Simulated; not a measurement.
# Tl2SnH4: from a guess to a relaxed structure, part 3 of 4

Aim: relax a trial structure of Tl2SnH4 and see where it ends.

DFT PBE, scalar-relativistic, plane waves, PAW. Earlier steps stand in the parts before.

### Step 5. Relaxation on the finer mesh

The end of the coarse run is made exact in the group found at a tolerance of 0.06 Å and reduced to its primitive cell.

The input, input.yaml:

```yaml
crystal:
  lattice:
    - [3.6161699952, 0.0, 0.0]
    - [-1.8080849976, 3.1316950803, 0.0]
    - [0.0, 0.0, 11.938898631]
  atoms:
    - { symbol: Tl, position: [0.0, 0.0, 0.759126775] }
    - { symbol: Tl, position: [0.0, 0.0, 0.240873225] }
    - { symbol: Sn, position: [0.3333333333, 0.6666666667, 0.0] }
    - { symbol: H, position: [0.0, 0.0, 0.4181610732] }
    - { symbol: H, position: [0.0, 0.0, 0.5818389268] }
    - { symbol: H, position: [0.0, 0.0, 0.5] }
    - { symbol: H, position: [0.0, 0.0, 0.0] }
basis:
  ecutwfc: 420
kpoints:
  mp_grid: { grid: [12, 12, 4] }
hamiltonian:
  xc: pbe
scf:
  occupations: { method: gaussian, width: 0.1 }
output:
  forces: true
  stress: true
  eigenvalues: true
relax:
  adjacent_minimum: "off"
  f_tol: 0.01
  max_steps: 80
  cell: { stress_tol: 0.05 }
```

Run with:

```bash
$ dft run input.yaml --threads 1 --pin off --max-ram 2560MiB --backend cpu --events-out ev --progress --plain --runs-dir out
```

The log of the run:

```text
Warning: RAYON_NUM_THREADS=1 ignored (pool sized by the plan → 1); use --threads N
[... 10 set-up lines as earlier in the session ...]
Crystal: 7 atoms, lattice volume = 135.205 Å³
Basis set: ecut = 420 eV, 2607 PW (Γ), exchange–correlation on 50×50×160 points (8 copies of the dense FFT grid, shifted against one another)
Bands: 29, of which v1, the nominal top of the filled ones, is band 22 counted from 1 (21 counted from 0)
[... 1 set-up line as earlier in the session ...]
Space group: P-6m2 (ITA 187), of the structure as read, at distance tolerance 5.1e-5 Å
k-points: 57 of 576 (time reversal used)
[... 10 set-up lines as earlier in the session ...]
SCF iter   1: F=—  HF=-28973.402829 eV  |F-HF|=—  |Δ(HF+E_count)|=         —  Δρ=9.66e-3  dr2=2.59e-1  ethr=1.77e-3  ⟨swp⟩=7.5  Hψ=8462  notcnv=0
preconditioner: auto → LDOS  [metal: Δε(μ)=0.029 eV  Ē_g=14.831 eV  σ=0.100 eV  W_gap=0.17  n_scr=26 (ndim 8)  ℏωp=21.2 eV  f_vac=0.114  D(μ)=2.00/eV (n_scr^D=6)  β→1.0]
SCF iter   2: F=—  HF=-28973.336546 eV  |F-HF|=—  |Δ(HF+E_count)|=   6.63e-2  Δρ=4.10e-3  dr2=4.95e-2  ethr=5.88e-4  ⟨swp⟩=2.5  Hψ=2852  notcnv=0  defer=110
SCF iter   3: F=—  HF=-28973.328955 eV  |F-HF|=—  |Δ(HF+E_count)|=   7.59e-3  Δρ=9.31e-4  dr2=2.97e-3  ethr=1.12e-4  ⟨swp⟩=2.8  Hψ=2505  notcnv=0  defer=110
SCF iter   4: F=—  HF=-28973.328627 eV  |F-HF|=—  |Δ(HF+E_count)|=   3.28e-4  Δρ=4.17e-4  dr2=3.08e-4  ethr=6.75e-6  ⟨swp⟩=2.0  Hψ=2686  notcnv=0  defer=110
SCF iter   5: F=—  HF=-28973.328555 eV  |F-HF|=—  |Δ(HF+E_count)|=   7.27e-5  Δρ=8.23e-5  dr2=3.71e-5  ethr=6.99e-7  ⟨swp⟩=2.0  Hψ=2484  notcnv=0  defer=110
SCF iter   6: F=—  HF=-28973.328563 eV  |F-HF|=—  |Δ(HF+E_count)|=   8.84e-6  Δρ=1.79e-5  dr2=7.78e-7  ethr=8.43e-8  ⟨swp⟩=1.6  Hψ=1674  notcnv=0  defer=109
SCF iter   7: F=-28973.328564 eV  HF=-28973.328564 eV  |F-HF|=7.96e-8  |Δ(HF+E_count)|=   1.95e-7  Δρ=8.73e-6  dr2=9.42e-8  ethr=2.27e-10  ⟨swp⟩=11.1  Hψ=8904  notcnv=0
SCF 1 converged in 7 iterations: F = -28973.328564 eV  dr2 = 9.42e-8
relax step   1: F+E_penalty+E_count = -28973.32856361 eV  Δ(F+E_penalty+E_count) = +0.000e0 eV  max|allowed force component| = 2.865e-2 eV/Å  Δτ_max = 0.0000 Å  P = +0.257 GPa  Ω = 135.205 Å³  (7 SCF iters, dr2 threshold 1.00e-7 eV, accepted)
Crystal: 7 atoms, lattice volume = 138.188 Å³
Basis set: ecut = 420 eV, 2691 PW (Γ), exchange–correlation on 50×50×160 points (8 copies of the dense FFT grid, shifted against one another)
[... 2 set-up lines as earlier in the session ...]
iter 1 solved again at ethr=5.90e-5 eV; its pass at ethr=3.10e-3 eV (dr2=2.60e-2 eV) is discarded
SCF iter   1: F=—  HF=-28973.338009 eV  |F-HF|=—  |Δ(HF+E_count)|=         —  Δρ=1.25e-3  dr2=2.62e-2  ethr=5.90e-5  ⟨swp⟩=1.1  Hψ=9029  notcnv=0
preconditioner: auto → LDOS  [metal: Δε(μ)=0.048 eV  Ē_g=14.819 eV  σ=0.100 eV  W_gap=0.27  n_scr=38 (ndim 8)  ℏωp=21.0 eV  f_vac=0.127  D(μ)=2.12/eV (n_scr^D=6)  β→1.0]
SCF iter   2: F=—  HF=-28973.335646 eV  |F-HF|=—  |Δ(HF+E_count)|=   2.36e-3  Δρ=5.19e-4  dr2=1.01e-3  ethr=5.90e-5  ⟨swp⟩=1.5  Hψ=1686  notcnv=0
SCF iter   3: F=—  HF=-28973.335576 eV  |F-HF|=—  |Δ(HF+E_count)|=   7.01e-5  Δρ=2.59e-4  dr2=2.94e-4  ethr=2.29e-6  ⟨swp⟩=2.4  Hψ=2694  notcnv=0
SCF iter   4: F=—  HF=-28973.335523 eV  |F-HF|=—  |Δ(HF+E_count)|=   5.32e-5  Δρ=5.26e-5  dr2=1.79e-5  ethr=6.68e-7  ⟨swp⟩=2.2  Hψ=2856  notcnv=0
SCF iter   5: F=-28973.335521 eV  HF=-28973.335521 eV  |F-HF|=4.62e-7  |Δ(HF+E_count)|=   1.62e-6  Δρ=1.41e-5  dr2=6.62e-7  ethr=1.59e-9  ⟨swp⟩=5.5  Hψ=8970  notcnv=0
SCF 2 converged in 5 iterations: F = -28973.335521 eV  dr2 = 6.62e-7
relax step   2: F+E_penalty+E_count = -28973.33552055 eV  Δ(F+E_penalty+E_count) = -6.957e-3 eV  max|allowed force component| = 6.273e-2 eV/Å  Δτ_max = 0.0040 Å  P = -0.039 GPa  Ω = 138.188 Å³  energy of the carried Pulay correction = -1.607e-3 eV  (5 SCF iters, dr2 threshold 7.00e-7 eV, accepted)
Crystal: 7 atoms, lattice volume = 142.464 Å³
Basis set: ecut = 420 eV, 2785 PW (Γ), exchange–correlation on 50×50×160 points (8 copies of the dense FFT grid, shifted against one another)
iter 1 solved again at ethr=5.20e-4 eV; its pass at ethr=3.10e-3 eV (dr2=2.29e-1 eV) is discarded
SCF iter   1: F=—  HF=-28973.304407 eV  |F-HF|=—  |Δ(HF+E_count)|=         —  Δρ=4.94e-3  dr2=2.32e-1  ethr=5.20e-4  ⟨swp⟩=1.0  Hψ=10844  notcnv=0
preconditioner: auto → LDOS  [insulator: Δε(μ)=0.120 eV  Ē_g=14.754 eV  σ=0.100 eV  W_gap=0.52  n_scr=38 (ndim 8)  ℏωp=20.6 eV  f_vac=0.153  D(μ)=1.59/eV (n_scr^D=4)  ε∞_Penn≈3.0  β→1.0]
SCF iter   2: F=—  HF=-28973.275240 eV  |F-HF|=—  |Δ(HF+E_count)|=   2.92e-2  Δρ=1.96e-3  dr2=1.02e-2  ethr=5.20e-4  ⟨swp⟩=2.4  Hψ=2223  notcnv=0  defer=2
SCF iter   3: F=—  HF=-28973.274251 eV  |F-HF|=—  |Δ(HF+E_count)|=   9.89e-4  Δρ=9.99e-4  dr2=3.75e-3  ethr=2.31e-5  ⟨swp⟩=2.0  Hψ=3016  notcnv=0  defer=4
SCF iter   4: F=—  HF=-28973.273515 eV  |F-HF|=—  |Δ(HF+E_count)|=   7.36e-4  Δρ=2.07e-4  dr2=3.39e-4  ethr=8.51e-6  ⟨swp⟩=2.2  Hψ=2403  notcnv=0  defer=4
SCF iter   5: F=—  HF=-28973.273473 eV  |F-HF|=—  |Δ(HF+E_count)|=   4.19e-5  Δρ=7.69e-5  dr2=3.47e-5  ethr=7.71e-7  ⟨swp⟩=1.8  Hψ=1632  notcnv=0  defer=4
SCF iter   6: F=—  HF=-28973.273469 eV  |F-HF|=—  |Δ(HF+E_count)|=   3.95e-6  Δρ=2.00e-5  dr2=7.43e-7  ethr=7.89e-8  ⟨swp⟩=2.8  Hψ=2761  notcnv=0  defer=4
SCF iter   7: F=-28973.273469 eV  HF=-28973.273469 eV  |F-HF|=7.63e-9  |Δ(HF+E_count)|=   1.86e-7  Δρ=4.99e-6  dr2=2.42e-8  ethr=6.43e-10  ⟨swp⟩=9.1  Hψ=8000  notcnv=0
the search or the solves at the SCF's close seem to have found levels that the self-consistency loop had missed (the run counts 1). By its estimate they hold under 1e-12 electrons; where the run keeps them, the occupations were computed again with them
SCF 3 converged in 7 iterations: F = -28973.273469 eV  dr2 = 2.42e-8
relax step   3: F+E_penalty+E_count = -28973.27346910 eV  Δ(F+E_penalty+E_count) = +6.205e-2 eV  max|allowed force component| = 1.551e-1 eV/Å  Δτ_max = 0.1393 Å  P = +0.440 GPa  Ω = 142.464 Å³  energy of the carried Pulay correction = -3.850e-3 eV  (7 SCF iters, dr2 threshold 2.83e-7 eV, rejected (line search))
Crystal: 7 atoms, lattice volume = 139.229 Å³
Basis set: ecut = 420 eV, 2751 PW (Γ), exchange–correlation on 50×50×160 points (8 copies of the dense FFT grid, shifted against one another)
iter 1 solved again at ethr=5.71e-4 eV; its pass at ethr=3.10e-3 eV (dr2=2.51e-1 eV) is discarded
SCF iter   1: F=—  HF=-28973.366494 eV  |F-HF|=—  |Δ(HF+E_count)|=         —  Δρ=4.45e-3  dr2=2.49e-1  ethr=5.71e-4  ⟨swp⟩=1.0  Hψ=10517  notcnv=0
preconditioner: auto → LDOS  [metal: Δε(μ)=0.034 eV  Ē_g=14.754 eV  σ=0.100 eV  W_gap=0.19  n_scr=38 (ndim 8)  ℏωp=20.9 eV  f_vac=0.129  D(μ)=2.14/eV (n_scr^D=6)  β→1.0]
SCF iter   2: F=—  HF=-28973.342162 eV  |F-HF|=—  |Δ(HF+E_count)|=   2.43e-2  Δρ=1.22e-3  dr2=4.70e-3  ethr=5.65e-4  ⟨swp⟩=2.2  Hψ=2187  notcnv=0  defer=3
SCF iter   3: F=—  HF=-28973.341538 eV  |F-HF|=—  |Δ(HF+E_count)|=   6.23e-4  Δρ=5.92e-4  dr2=1.14e-3  ethr=1.07e-5  ⟨swp⟩=2.1  Hψ=2968  notcnv=0  defer=5
SCF iter   4: F=—  HF=-28973.341322 eV  |F-HF|=—  |Δ(HF+E_count)|=   2.17e-4  Δρ=1.71e-4  dr2=6.00e-5  ethr=2.59e-6  ⟨swp⟩=2.0  Hψ=2495  notcnv=0  defer=5
SCF iter   5: F=—  HF=-28973.341311 eV  |F-HF|=—  |Δ(HF+E_count)|=   1.10e-5  Δρ=5.22e-5  dr2=7.55e-6  ethr=1.36e-7  ⟨swp⟩=2.0  Hψ=1875  notcnv=0  defer=5
SCF iter   6: F=—  HF=-28973.341309 eV  |F-HF|=—  |Δ(HF+E_count)|=   2.10e-6  Δρ=1.12e-5  dr2=4.52e-7  ethr=1.72e-8  ⟨swp⟩=2.0  Hψ=1830  notcnv=0  defer=5
SCF iter   7: F=—  HF=-28973.341308 eV  |F-HF|=—  |Δ(HF+E_count)|=   8.41e-7  Δρ=1.89e-6  dr2=1.59e-8  ethr=1.03e-9  ⟨swp⟩=2.6  Hψ=2467  notcnv=0  defer=5
SCF iter   8: F=—  HF=-28973.341308 eV  |F-HF|=—  |Δ(HF+E_count)|=   2.06e-9  Δρ=5.95e-7  dr2=8.69e-10  ethr=3.61e-11  ⟨swp⟩=2.0  Hψ=2766  notcnv=0  defer=5
SCF iter   9: F=-28973.341308 eV  HF=-28973.341308 eV  |F-HF|=7.28e-12  |Δ(HF+E_count)|=  1.89e-10  Δρ=8.33e-8  dr2=1.79e-11  ethr=1.00e-12  ⟨swp⟩=9.2  Hψ=8324  notcnv=0
SCF 4 converged in 9 iterations: F = -28973.341308 eV  dr2 = 1.79e-11
relax step   4: F+E_penalty+E_count = -28973.34130768 eV  Δ(F+E_penalty+E_count) = -5.787e-3 eV  max|allowed force component| = 3.223e-2 eV/Å  Δτ_max = 0.0299 Å  P = -0.066 GPa  Ω = 139.229 Å³  energy of the carried Pulay correction = -2.159e-3 eV  (9 SCF iters, accepted)
Crystal: 7 atoms, lattice volume = 139.633 Å³
Basis set: ecut = 420 eV, 2775 PW (Γ), exchange–correlation on 50×50×160 points (8 copies of the dense FFT grid, shifted against one another)
iter 1 solved again at ethr=7.08e-6 eV; its pass at ethr=3.10e-3 eV (dr2=3.12e-3 eV) is discarded
SCF iter   1: F=—  HF=-28973.342178 eV  |F-HF|=—  |Δ(HF+E_count)|=         —  Δρ=6.07e-4  dr2=3.10e-3  ethr=7.08e-6  ⟨swp⟩=2.0  Hψ=9738  notcnv=0
preconditioner: auto → LDOS  [metal: Δε(μ)=0.029 eV  Ē_g=14.775 eV  σ=0.100 eV  W_gap=0.16  n_scr=38 (ndim 8)  ℏωp=20.8 eV  f_vac=0.134  D(μ)=1.00/eV (n_scr^D=4)  β→1.0]
SCF iter   2: F=—  HF=-28973.341942 eV  |F-HF|=—  |Δ(HF+E_count)|=   2.36e-4  Δρ=3.09e-4  dr2=1.32e-3  ethr=7.05e-6  ⟨swp⟩=1.9  Hψ=1878  notcnv=0
SCF iter   3: F=—  HF=-28973.341783 eV  |F-HF|=—  |Δ(HF+E_count)|=   1.59e-4  Δρ=9.49e-5  dr2=3.66e-5  ethr=3.00e-6  ⟨swp⟩=1.8  Hψ=2002  notcnv=0
SCF iter   4: F=—  HF=-28973.341783 eV  |F-HF|=—  |Δ(HF+E_count)|=   1.26e-7  Δρ=2.02e-5  dr2=5.11e-7  ethr=8.31e-8  ⟨swp⟩=2.4  Hψ=2544  notcnv=0
SCF iter   5: F=-28973.341783 eV  HF=-28973.341783 eV  |F-HF|=9.27e-9  |Δ(HF+E_count)|=   2.85e-7  Δρ=3.62e-6  dr2=2.18e-8  ethr=3.96e-10  ⟨swp⟩=6.8  Hψ=7443  notcnv=0
SCF 5 converged in 5 iterations: F = -28973.341783 eV  dr2 = 2.18e-8
relax step   5: F+E_penalty+E_count = -28973.34178327 eV  Δ(F+E_penalty+E_count) = -4.756e-4 eV  max|allowed force component| = 1.611e-2 eV/Å  Δτ_max = 0.0211 Å  P = -0.018 GPa  Ω = 139.633 Å³  energy of the carried Pulay correction = -2.373e-3 eV  (5 SCF iters, dr2 threshold 1.74e-7 eV, accepted)
Crystal: 7 atoms, lattice volume = 139.163 Å³
Basis set: ecut = 420 eV, 2739 PW (Γ), exchange–correlation on 50×50×160 points (8 copies of the dense FFT grid, shifted against one another)
iter 1 solved again at ethr=1.95e-6 eV; its pass at ethr=3.10e-3 eV (dr2=8.59e-4 eV) is discarded
SCF iter   1: F=—  HF=-28973.342438 eV  |F-HF|=—  |Δ(HF+E_count)|=         —  Δρ=3.52e-4  dr2=8.82e-4  ethr=1.95e-6  ⟨swp⟩=2.2  Hψ=8834  notcnv=0
preconditioner: auto → LDOS  [metal: Δε(μ)=0.065 eV  Ē_g=14.779 eV  σ=0.100 eV  W_gap=0.35  n_scr=38 (ndim 8)  ℏωp=20.9 eV  f_vac=0.132  D(μ)=1.09/eV (n_scr^D=4)  β→1.0]
SCF iter   2: F=—  HF=-28973.342351 eV  |F-HF|=—  |Δ(HF+E_count)|=   8.65e-5  Δρ=1.56e-4  dr2=2.66e-4  ethr=1.95e-6  ⟨swp⟩=2.3  Hψ=2084  notcnv=0
SCF iter   3: F=—  HF=-28973.342319 eV  |F-HF|=—  |Δ(HF+E_count)|=   3.23e-5  Δρ=6.24e-5  dr2=1.54e-5  ethr=6.05e-7  ⟨swp⟩=2.6  Hψ=2842  notcnv=0
SCF iter   4: F=—  HF=-28973.342324 eV  |F-HF|=—  |Δ(HF+E_count)|=   4.78e-6  Δρ=1.05e-5  dr2=1.98e-7  ethr=3.50e-8  ⟨swp⟩=2.2  Hψ=2528  notcnv=0
SCF iter   5: F=-28973.342324 eV  HF=-28973.342324 eV  |F-HF|=4.40e-9  |Δ(HF+E_count)|=   6.31e-8  Δρ=2.09e-6  dr2=8.59e-9  ethr=5.74e-11  ⟨swp⟩=6.4  Hψ=7682  notcnv=0
SCF 6 converged in 5 iterations: F = -28973.342324 eV  dr2 = 8.59e-9
relax step   6: F+E_penalty+E_count = -28973.34232399 eV  Δ(F+E_penalty+E_count) = -5.407e-4 eV  max|allowed force component| = 9.038e-3 eV/Å  Δτ_max = 0.0109 Å  P = -0.006 GPa  Ω = 139.163 Å³  energy of the carried Pulay correction = -2.124e-3 eV  (5 SCF iters, dr2 threshold 2.52e-8 eV, accepted)
Crystal: 7 atoms, lattice volume = 139.248 Å³
iter 1 solved again at ethr=1.61e-7 eV; its pass at ethr=3.10e-3 eV (dr2=7.07e-5 eV) is discarded
SCF iter   1: F=—  HF=-28973.342363 eV  |F-HF|=—  |Δ(HF+E_count)|=         —  Δρ=1.07e-4  dr2=7.49e-5  ethr=1.61e-7  ⟨swp⟩=2.2  Hψ=8642  notcnv=0
preconditioner: auto → LDOS  [metal: Δε(μ)=0.065 eV  Ē_g=14.780 eV  σ=0.100 eV  W_gap=0.33  n_scr=38 (ndim 8)  ℏωp=20.9 eV  f_vac=0.132  D(μ)=1.02/eV (n_scr^D=4)  β→1.0]
SCF iter   2: F=—  HF=-28973.342363 eV  |F-HF|=—  |Δ(HF+E_count)|=   5.72e-7  Δρ=4.97e-5  dr2=3.04e-5  ethr=1.61e-7  ⟨swp⟩=2.2  Hψ=2084  notcnv=0
SCF iter   3: F=—  HF=-28973.342359 eV  |F-HF|=—  |Δ(HF+E_count)|=   4.39e-6  Δρ=1.91e-5  dr2=1.51e-6  ethr=6.91e-8  ⟨swp⟩=2.6  Hψ=2618  notcnv=0
SCF iter   4: F=—  HF=-28973.342356 eV  |F-HF|=—  |Δ(HF+E_count)|=   2.52e-6  Δρ=3.50e-6  dr2=1.93e-8  ethr=3.43e-9  ⟨swp⟩=2.1  Hψ=2515  notcnv=0
SCF iter   5: F=-28973.342356 eV  HF=-28973.342356 eV  |F-HF|=2.73e-10  |Δ(HF+E_count)|=   5.42e-9  Δρ=7.35e-7  dr2=8.92e-10  ethr=2.07e-11  ⟨swp⟩=6.0  Hψ=6967  notcnv=0
SCF 7 converged in 5 iterations: F = -28973.342356 eV  dr2 = 8.92e-10
relax step   7: F+E_penalty+E_count = -28973.34235632 eV  Δ(F+E_penalty+E_count) = -3.232e-5 eV  max|allowed force component| = 3.802e-4 eV/Å  Δτ_max = 0.0037 Å  P = -0.002 GPa  Ω = 139.248 Å³  energy of the carried Pulay correction = -2.169e-3 eV  (5 SCF iters, dr2 threshold 9.09e-9 eV, accepted)
[... 1 set-up line as earlier in the session ...]
iter 1 solved again at ethr=3.02e-7 eV; its pass at ethr=3.10e-3 eV (dr2=1.33e-4 eV) is discarded
SCF iter   1: F=—  HF=-28973.343588 eV  |F-HF|=—  |Δ(HF+E_count)|=         —  Δρ=1.55e-4  dr2=2.05e-6  ethr=3.02e-7  ⟨swp⟩=3.0  Hψ=12683  notcnv=0
preconditioner: auto → LDOS  [metal: Δε(μ)=0.065 eV  Ē_g=14.779 eV  σ=0.100 eV  W_gap=0.33  n_scr=38 (ndim 8)  ℏωp=20.9 eV  f_vac=0.132  D(μ)=1.02/eV (n_scr^D=4)  β→1.0]
SCF iter   2: F=—  HF=-28973.344930 eV  |F-HF|=—  |Δ(HF+E_count)|=   1.34e-3  Δρ=1.51e-5  dr2=2.43e-7  ethr=4.65e-9  ⟨swp⟩=2.9  Hψ=3140  notcnv=0
SCF iter   3: F=—  HF=-28973.344930 eV  |F-HF|=—  |Δ(HF+E_count)|=   1.01e-7  Δρ=6.81e-6  dr2=6.17e-8  ethr=5.53e-10  ⟨swp⟩=2.0  Hψ=2908  notcnv=0
SCF iter   4: F=—  HF=-28973.344930 eV  |F-HF|=—  |Δ(HF+E_count)|=   1.57e-7  Δρ=1.75e-6  dr2=3.95e-9  ethr=1.40e-10  ⟨swp⟩=2.5  Hψ=2873  notcnv=0
SCF iter   5: F=—  HF=-28973.344930 eV  |F-HF|=—  |Δ(HF+E_count)|=   1.05e-8  Δρ=3.29e-7  dr2=1.89e-10  ethr=8.99e-12  ⟨swp⟩=2.0  Hψ=2902  notcnv=0
SCF iter   6: F=-28973.344930 eV  HF=-28973.344930 eV  |F-HF|=1.09e-11  |Δ(HF+E_count)|=  2.18e-10  Δρ=4.07e-8  dr2=4.64e-12  ethr=1.00e-12  ⟨swp⟩=5.7  Hψ=6503  notcnv=0
the search or the solves at the SCF's close seem to have found levels that the self-consistency loop had missed (the run counts 1). By its estimate they hold under 1e-12 electrons; where the run keeps them, the occupations were computed again with them
SCF 8 converged in 6 iterations: F = -28973.344930 eV  dr2 = 4.64e-12
relax step   8: F+E_penalty+E_count = -28973.34493025 eV  Δ(F+E_penalty+E_count) = -2.574e-3 eV  max|allowed force component| = 2.190e-4 eV/Å  Δτ_max = 0.0000 Å  P = +0.004 GPa  Ω = 139.248 Å³  stress off target by 1.19e-2 GPa  SCF on the basis re-selected at this cell (its energy is not comparable with the rows above)  (6 SCF iters)
basis re-selected at this cell: Δ(F+E_penalty+E_count) = -2.574e-3 eV, ΔP = +0.006 GPa vs the last step (what re-selecting the basis moved, of the pressure what is left beyond the Pulay correction that the steps carried, after the strain that the cell walked since its last selection, with what the two solves' SCF thresholds leave and, on support functions, any second-order correction that the steps lacked; it is no measure of the basis error at this ecutwfc). This SCF's stress stands 1.19e-2 GPa from its target on what of the cell is left free (relax.cell.stress_tol is 5.00e-2 GPa) and its largest allowed force component is 2.19e-4 eV/Å (relax.f_tol is 1.00e-2 eV/Å): within both
SCF converged after 6 iterations
Free energy (F): -28973.344930 eV
Harris-Foulkes:  -28973.344930 eV  (|F-HF|=1.09e-11)
Internal energy: -28973.339837 eV  (E = F + TS)
E sigma→0 (E₀):  -28973.342384 eV
Entropy (-TS):   -0.005093 eV (-0.728 meV/atom)
Fermi energy:    5.328232 eV
--- Per-component energies (eV) ---
  E_band       = -272.269653
  E_kinetic    = 903.518301
  E_local      = -4891.151664  (includes V_loc(G=0)·N_el)
  E_nonlocal   = 607.356129
  E_hartree    = 2215.770297
  E_xc         = -878.072075
  E_vxc        = -423.866878  (∫ρ·V_xc dr)
  E_paw        = -24464.387760  (= ΣΔE_a)
  E_vpaw       = -899.661907  (= ΣTr[D̂ρ^β])
  E_aug_tail   = -0.004368  (compensation charges beyond the density's cutoff)
  E_ewald      = -2466.368697
  E_smearing   = -0.005093  (= −TS)
  E_closure    = 0.000000  (closes the sum)
  Σ components = -28973.344930   (vs F -28973.344930, Δ=0.00e0)
--- Forces (eV/Å), atoms counted from 1 ---
  atom   1  Tl    -0.00000000     0.00000000    -0.00016074
  atom   2  Tl    -0.00000000     0.00000000     0.00016074
  atom   3  Sn     0.00000000    -0.00000000     0.00000000
  atom   4  H     -0.00000000     0.00000000    -0.00021904
  atom   5  H      0.00000000     0.00000000     0.00021904
  atom   6  H     -0.00000000     0.00000000    -0.00000000
  atom   7  H      0.00000000    -0.00000000     0.00000000
  max |Σ_I F_I| component: 5.99e-17 eV/Å
--- Stress (GPa, compression-positive) ---
        0.011853       0.000000       0.000000
        0.000000       0.011853      -0.000000
        0.000000      -0.000000      -0.010546
  P = ⅓ Tr σ = 0.0044 GPa (0.044 kbar)
--- Band table (eV; the first three rows and the last of 57) ---
  k-point 0: bands = ["-16.2231", "-16.2231", "-16.2169", "-16.1663", "-16.1663", "-6.2588", "-6.1781", "-6.1148", "-6.1148", "-6.1140", "-6.1140", "-5.9092", "-5.9092", "-5.9078", "-5.9078", "-4.9633", "-2.7595", "-2.5731", "-0.3073", "2.2809", "6.5830", "6.6507", "7.8569", "9.5478", "9.5478", "12.4575", "12.5852", "12.5852", "12.7011"]
  k-point 1: bands = ["-16.2231", "-16.2231", "-16.2169", "-16.1663", "-16.1663", "-6.2482", "-6.1885", "-6.1148", "-6.1148", "-6.1140", "-6.1140", "-5.9091", "-5.9091", "-5.9078", "-5.9078", "-4.9620", "-3.0124", "-2.1378", "-0.6832", "2.8111", "5.3211", "7.0225", "8.8177", "9.5482", "9.5482", "11.7059", "12.5979", "12.5979", "12.6791"]
  k-point 2: bands = ["-16.2231", "-16.2231", "-16.2169", "-16.1663", "-16.1663", "-6.2307", "-6.2058", "-6.1148", "-6.1148", "-6.1140", "-6.1140", "-5.9090", "-5.9090", "-5.9079", "-5.9079", "-4.9606", "-3.1251", "-1.6484", "-1.2134", "3.9027", "4.0061", "7.0524", "9.5486", "9.5486", "10.2208", "10.4624", "12.6335", "12.6335", "12.6344"]
  k-point 56: bands = ["-16.2118", "-16.1875", "-16.1868", "-16.1850", "-16.1657", "-6.0487", "-6.0342", "-6.0317", "-6.0232", "-6.0216", "-6.0136", "-6.0068", "-6.0068", "-6.0049", "-6.0045", "-1.7807", "-0.9729", "-0.5682", "0.9558", "1.1952", "3.2483", "4.4350", "5.2891", "5.5554", "6.2697", "6.6145", "8.1315", "8.5006", "10.4851"]
--- Relaxed structure (7 steps of the walk, 6 accepted, 1 SCFs on fresh bases) ---
  F+E_penalty+E_count = -28973.34493025 eV   max|allowed force component| = 2.190e-4 eV/Å   (the final SCF, on the basis selected at the relaxed cell)
  cell:  # Å, volume = 139.2481 Å³
    - [3.7008364392018156, 0.0, 0.0]
    - [-1.8504182196009078, 3.2050183715999165, 0.0]
    - [0.0, 0.0, 11.739747660342804]
  atoms:
    - { symbol: Tl, position: [2.6433881539117327e-17, -7.401486830888231e-17, 0.7629777464287097] }
    - { symbol: Tl, position: [2.6433881539117327e-17, -7.401486830888231e-17, 0.2370222535712901] }
    - { symbol: Sn, position: [0.3333333333333333, 0.6666666666666666, 0.0] }
    - { symbol: H, position: [2.6433881539117333e-17, -7.40148683088823e-17, 0.41668712637078764] }
    - { symbol: H, position: [2.6433881539117333e-17, -7.40148683088823e-17, 0.5833128736292125] }
    - { symbol: H, position: [2.6433881539117333e-17, -7.40148683088823e-17, 0.5] }
    - { symbol: H, position: [2.6433881539117358e-17, -7.401486830888225e-17, 0.0] }
```

Wall time 2.3 min (1 thread of Arm Neoverse V2, shared host); peak memory 0.48 GiB.

Step by step:

| step | energy from step 1 (eV/cell) | largest force component (eV/Å) | pressure (GPa) | volume (Å³) |
| --- | --- | --- | --- | --- |
| 1 | 0.0000 | 0.0286 | 0.26 | 135.20 |
| 2 | -0.0070 | 0.0627 | -0.04 | 138.19 |
| 3 | 0.0551 | 0.1551 | 0.44 | 142.46 |
| 4 | -0.0127 | 0.0322 | -0.07 | 139.23 |
| 5 | -0.0132 | 0.0161 | -0.02 | 139.63 |
| 6 | -0.0138 | 0.0090 | -0.01 | 139.16 |
| 7 | -0.0138 | 0.0004 | 0.00 | 139.25 |
| 8 | -0.0164 | 0.0002 | 0.00 | 139.25 |

Step 1 is the start. Step 8 repeats the geometry before it on a plane-wave basis chosen anew for that cell, so its energy need not be comparable with the rows above. Step 3 was tried and not accepted.

|  | before | after | change |
| --- | --- | --- | --- |
| a (Å) | 3.616 | 3.701 | +2.3 % |
| b (Å) | 3.616 | 3.701 | +2.3 % |
| c (Å) | 11.939 | 11.740 | -1.7 % |
| volume (Å³/atom) | 19.31 | 19.89 | +3.0 % |
| shortest distance (Å) | 0.977 | 0.978 | +0.1 % |
| space group (0.01 Å) | P-6m2 | P-6m2 | same |

Forces and stress were held to the start's 12 operations: a distortion of lower symmetry was not tested.

(Continued in part 4 of 4.)
